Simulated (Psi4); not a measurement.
# HfHCl3O (SMILES Cl[Hf](Cl)(Cl)O): M06-2X/def2-SVP (core potential)

Aim: the vertical ionisation energy of HfHCl3O at M06-2X/def2-SVP (core potential), from 2 runs. 

The results are computed with Psi4 1.11.

19 further runs of the same task are left out: 19 that didn't finish. Runs told in other sessions of the task aren't counted.

## Step 1: The structure to begin with

HfHCl3O: 6 atoms, total charge 0, spin state singlet. SMILES: `Cl[Hf](Cl)(Cl)O`. The shape is that of a PBE0-D4/def2-TZVP optimisation.

Bond lengths: Cl1–Hf2 2.337 Å, Hf2–Cl3 2.337 Å, Hf2–Cl4 2.337 Å, Hf2–O5 1.881 Å, O5–H6 0.953 Å. Angles: Cl1–Hf2–Cl3 109.7°, Cl1–Hf2–Cl4 109.7°, Cl1–Hf2–O5 109.2°, Cl3–Hf2–Cl4 109.7°, Cl3–Hf2–O5 109.2°, Cl4–Hf2–O5 109.2°, Hf2–O5–H6 179.9°.

## Step 2: Energy and gradient at M06-2X/def2-SVP (core potential)

Input file cl3hhfo.json:

```json
{
  "schema_name": "qcschema_input",
  "schema_version": 1,
  "molecule": {
    "schema_name": "qcschema_molecule",
    "schema_version": 2,
    "symbols": ["Cl", "Hf", "Cl", "Cl", "O", "H"],
    "geometry": [1.65683628, -0.19095682, -4.41545847, -0.04318024, -0.6623679, -0.36719268, -4.27527859, -1.8884978, -0.66089392, 2.24119629, -3.71348191, 1.86277863, 0.15885038, 2.44150726, 1.3551415, 0.26157589, 4.01381608, 2.22560605],
    "molecular_charge": 0,
    "molecular_multiplicity": 1,
    "fix_symmetry": "c1"
  },
  "driver": "gradient",
  "model": {
    "method": "m06-2x",
    "basis": "def2-SVP"
  },
  "keywords": {
    "reference": "rks",
    "puream": true,
    "e_convergence": 1e-09,
    "d_convergence": 1e-08,
    "scf_type": "pk",
    "dft_radial_points": 99,
    "dft_spherical_points": 590,
    "scf_properties": ["MAYER_INDICES", "DIPOLE", "QUADRUPOLE"]
  }
}
```

Command:

```sh
$ psi4 --qcschema cl3hhfo.json -n 1 --memory 2200MB
```

stdout:

```text
[...]
    !!!  WARNING: ECP capability is in beta. Please check occupations closely.  !!!
[...]
  Running in c1 symmetry.
[...]
  Nuclear repulsion =  361.304237010780241
[...]
  Multiplicity = 1
[...]
  Nalpha       = 36
  Nbeta        = 36
[...]
    Number of basis functions: 105
[...]
   @RKS iter   1: -1503.90204928659887   -5.25566e-01   6.46472e-03 ADIIS/DIIS
[...]
   @RKS iter  12: -1504.10831011941036   -1.02318e-11   5.07371e-09 DIIS
[...]
    Orbital Energies [Eh]
    ---------------------
    Doubly Occupied:
       1A   -102.639073     2A   -102.639041     3A   -102.639020
       4A    -19.672884     5A     -9.809503     6A     -9.809483
       7A     -9.809466     8A     -7.533320     9A     -7.533300
      10A     -7.533283    11A     -7.531521    12A     -7.531501
      13A     -7.531481    14A     -7.531360    15A     -7.531343
      16A     -7.531327    17A     -2.668904    18A     -1.490754
      19A     -1.476970    20A     -1.476968    21A     -1.101738
      22A     -0.911707    23A     -0.900918    24A     -0.900905
      25A     -0.626394    26A     -0.469324    27A     -0.469322
      28A     -0.461417    29A     -0.439612    30A     -0.439609
      31A     -0.417046    32A     -0.417037    33A     -0.413014
      34A     -0.396340    35A     -0.396332    36A     -0.389582
[...]
  @RKS Final Energy: -1504.10831011941036
   => Energetics <=
    Nuclear Repulsion Energy =            361.3042370107802412
    One-Electron Energy =               -2810.3028993179295867
    Two-Electron Energy =                 992.2665781687362596
    DFT Exchange-Correlation Energy =     -47.3762259809970061
    Empirical Dispersion Energy =           0.0000000000000000
    VV10 Nonlocal Energy =                  0.0000000000000000
    Total Energy =                      -1504.1083101194103619
[...]
 Multipole Moments:
 ------------------------------------------------------------------------------------
     Multipole            Electronic (a.u.)      Nuclear  (a.u.)        Total (a.u.)
 ------------------------------------------------------------------------------------
 L = 1.  Multiply by 2.5417464519 to convert [e a0] to [Debye]
 Dipole X            :          1.1359677           -1.0679408            0.0680269
 Dipole Y            :         17.4569957          -16.4137510            1.0432447
 Dipole Z            :          9.6888369           -9.1107516            0.5780853
 Magnitude           :                                                    1.1946421
 L = 2.  Multiply by 1.3450342976 to convert [e a0^2] to [Debye ang]
 Quadrupole XX       :       -496.0961186          442.6869221          -53.4091964
 Quadrupole XY       :         11.5649845          -11.0836523            0.4813322
[...]
  -Total Gradient:
     Atom            X                  Y                   Z
    ------   -----------------  -----------------  -----------------
       1       -0.001766210381    -0.000570006230     0.004199882118
       2        0.000236226718     0.003805770764     0.002110544908
       3        0.004482923254     0.001134197428     0.000261662358
       4       -0.002416905894     0.003151725513    -0.002389510334
       5       -0.000005556923    -0.000089131912    -0.000048084656
       6       -0.000323687256    -0.004982151654    -0.002765792485
[...]
```

The result, in JSON:

```text
{
 "driver": "gradient",
 "model": {
  "method": "m06-2x",
  "basis": "def2-SVP"
 },
 "success": true,
 "return_result": [-0.0017662103810187693, -0.0005700062303570612, 0.004199882117610382, 0.00023622671798862024, 0.0038057707644716995, 0.002110544907718289, 0.004482923253532223, 0.0011341974278746211, 0.00026166235821608545, -0.002416905894462751, 0.0031517255125100632, -0.002389510334059, -5.556922958517216e-06, -8.91319121564052e-05, -4.808465594636352e-05, -0.0003236872564816116, -0.0049821516540508315, -0.0027657924845398973],
 "properties": {
  "calcinfo_nbasis": 105,
  "calcinfo_nmo": 105,
  "calcinfo_nalpha": 36,
  "calcinfo_nbeta": 36,
  "calcinfo_natom": 6,
  "nuclear_repulsion_energy": 361.30423701078024,
  "return_energy": -1504.1083101194104,
  "return_gradient": [-0.0017662103810187693, -0.0005700062303570612, 0.004199882117610382, 0.00023622671798862024, 0.0038057707644716995, 0.002110544907718289, 0.004482923253532223, 0.0011341974278746211, 0.00026166235821608545, -0.002416905894462751, 0.0031517255125100632, -0.002389510334059, -5.556922958517216e-06, -8.91319121564052e-05, -4.808465594636352e-05, -0.0003236872564816116, -0.0049821516540508315, -0.0027657924845398973],
  "scf_one_electron_energy": -2810.3028993179296,
  "scf_two_electron_energy": 992.2665781687363,
  "scf_xc_energy": -47.376225980997006,
  "scf_dipole_moment": [0.06802693710951124, 1.0432447230105382, 0.5780852777129226],
  "scf_total_energy": -1504.1083101194104,
  "scf_total_gradient": [-0.0017662103810187693, -0.0005700062303570612, 0.004199882117610382, 0.00023622671798862024, 0.0038057707644716995, 0.002110544907718289, 0.004482923253532223, 0.0011341974278746211, 0.00026166235821608545, -0.002416905894462751, 0.0031517255125100632, -0.002389510334059, -5.556922958517216e-06, -8.91319121564052e-05, -4.808465594636352e-05, -0.0003236872564816116, -0.0049821516540508315, -0.0027657924845398973],
  "scf_iterations": 12
 }
}
```

It took 24 s on 1 thread of Intel Xeon 6975P-C (Granite Rapids), shared host; peak memory 1 GiB.

## Step 3: The doublet cation: the energy at UM06-2X/def2-SVP (core potential)

Input file cl3hhfo.xyz:

```xyz
6
Cl3HHfO
Cl     0.876760    -0.101050    -2.336560
Hf    -0.022850    -0.350510    -0.194310
Cl    -2.262380    -0.999350    -0.349730
Cl     1.185990    -1.965090     0.985740
O      0.084060     1.291990     0.717110
H      0.138420     2.124020     1.177740
```

Input file cl3hhfo.py:

```python
import psi4

psi4.set_memory('2200 MB')
psi4.set_num_threads(1)
psi4.set_output_file('output.dat', False)

with open('cl3hhfo.xyz') as f:
    atoms = ''.join(f.readlines()[2:])
molecule = psi4.geometry('1 2\n' + atoms + 'symmetry c1\nno_reorient\nno_com')

psi4.set_options({
    'reference': 'uks',
    'puream': True,
    'e_convergence': 1e-09,
    'd_convergence': 1e-08,
    'scf_type': 'pk',
    'dft_radial_points': 99,
    'dft_spherical_points': 590,
    'maxiter': 100,
})

result, w = psi4.energy("m06-2x/def2-SVP", return_wfn=True)
psi4.oeprop(w, "WIBERG_LOWDIN_INDICES", "DIPOLE", "QUADRUPOLE")
print(f'total energy {result:.8f} hartree = {result * 27.211386:.5f} eV')
for k, v in sorted(psi4.core.scalar_variables().items()):
    print(f'{k:45s} {v:18.10f}')
```

Command:

```sh
$ python cl3hhfo.py
```

output.dat, shortened:

```text
[...]
    !!!  WARNING: ECP capability is in beta. Please check occupations closely.  !!!
[...]
  Running in c1 symmetry.
[...]
  Nuclear repulsion =  361.304236897644159
[...]
  Multiplicity = 2
[...]
  Nalpha       = 36
  Nbeta        = 35
[...]
    Number of basis functions: 105
[...]
   @UKS iter   1: -1503.48628761455689   -1.56239e-01   6.12466e-03 ADIIS/DIIS
[...]
   @UKS iter  29: -1503.67687310603355   -5.97993e-11   8.21928e-09 DIIS
[...]
   @S^2 Observed:                7.678250644E-01
[...]
  @UKS Final Energy: -1503.67687310603355
   => Energetics <=
    Nuclear Repulsion Energy =            361.3042368976441594
    One-Electron Energy =               -2794.7049233296402235
    Two-Electron Energy =                 976.9167243456430469
    DFT Exchange-Correlation Energy =     -47.1929110196803521
    Empirical Dispersion Energy =           0.0000000000000000
    VV10 Nonlocal Energy =                  0.0000000000000000
    Total Energy =                      -1503.6768731060335540
  UHF NO Occupations:
  HONO-2 :   34  A 1.9957641
  HONO-1 :   35  A 1.9957568
[...]
 Multipole Moments:
 ------------------------------------------------------------------------------------
     Multipole            Electronic (a.u.)      Nuclear  (a.u.)        Total (a.u.)
 ------------------------------------------------------------------------------------
 L = 1.  Multiply by 2.5417464519 to convert [e a0] to [Debye]
 Dipole X            :          5.3688929           -5.3989664           -0.0300735
 Dipole Y            :         82.4114437          -82.8824619           -0.4710182
 Dipole Z            :         45.7091947          -45.9703281           -0.2611334
 Magnitude           :                                                    0.5394008
 L = 2.  Multiply by 1.3450342976 to convert [e a0^2] to [Debye ang]
 Quadrupole XX       :       -485.4406531          443.0759268          -42.3647263
 Quadrupole XY       :          5.2865117           -5.1121145            0.1743972
[...]
```

On the terminal:

```text
total energy -1503.67687311 hartree = -40917.13181 eV
CURRENT ENERGY                                  -1503.6768731060
CURRENT REFERENCE ENERGY                        -1503.6768731060
DD SOLVATION ENERGY                                 0.0000000000
DFT FUNCTIONAL TOTAL ENERGY                     -1503.6768731060
DFT TOTAL ENERGY                                -1503.6768731060
DFT VV10 ENERGY                                     0.0000000000
DFT XC ENERGY                                     -47.1929110197
GRID ELECTRONS ALPHA                               36.0000001653
GRID ELECTRONS BETA                                35.0000002572
GRID ELECTRONS TOTAL                               71.0000004225
NUCLEAR REPULSION ENERGY                          361.3042368976
ONE-ELECTRON ENERGY                             -2794.7049233296
PCM POLARIZATION ENERGY                             0.0000000000
PE ENERGY                                           0.0000000000
SCF ITERATION ENERGY                            -1503.6768731060
SCF ITERATIONS                                     29.0000000000
SCF TOTAL ENERGY                                -1503.6768731060
TWO-ELECTRON ENERGY                               976.9167243456
XC GRID RADIAL POINTS                              99.0000000000
XC GRID SPHERICAL POINTS                          590.0000000000
XC GRID TOTAL POINTS                           334597.0000000000
```

Wall time 55 s (1 thread of Intel Xeon 6975P-C (Granite Rapids), shared host); peak memory 1 GiB.

## Step 4: What came out

At M06-2X/def2-SVP (core potential):

| quantity | value |
| --- | --- |
| singlet HfHCl3O: total energy | -1504.10831 Eh |
| singlet HfHCl3O: dipole moment | 3.04 D |
| singlet HfHCl3O: HOMO energy | -10.60 eV |
| singlet HfHCl3O: LUMO energy | -0.47 eV |
| singlet HfHCl3O: HOMO–LUMO gap | 10.13 eV |
| doublet cation: total energy | -1503.67687 Eh |
| doublet cation: HOMO energy (highest over α and β) | -15.78 eV |
| doublet cation: LUMO energy (lowest over α and β) | -12.91 eV |
| doublet cation: ⟨S²⟩ | 0.768 |
| vertical ionisation energy (to the doublet cation) | 11.740 eV |

What this shows: The vertical ionisation energy comes to 11.74 eV (271 kcal/mol). The negative HOMO energy of the first species, 10.60 eV, lies 1.14 eV below that difference.
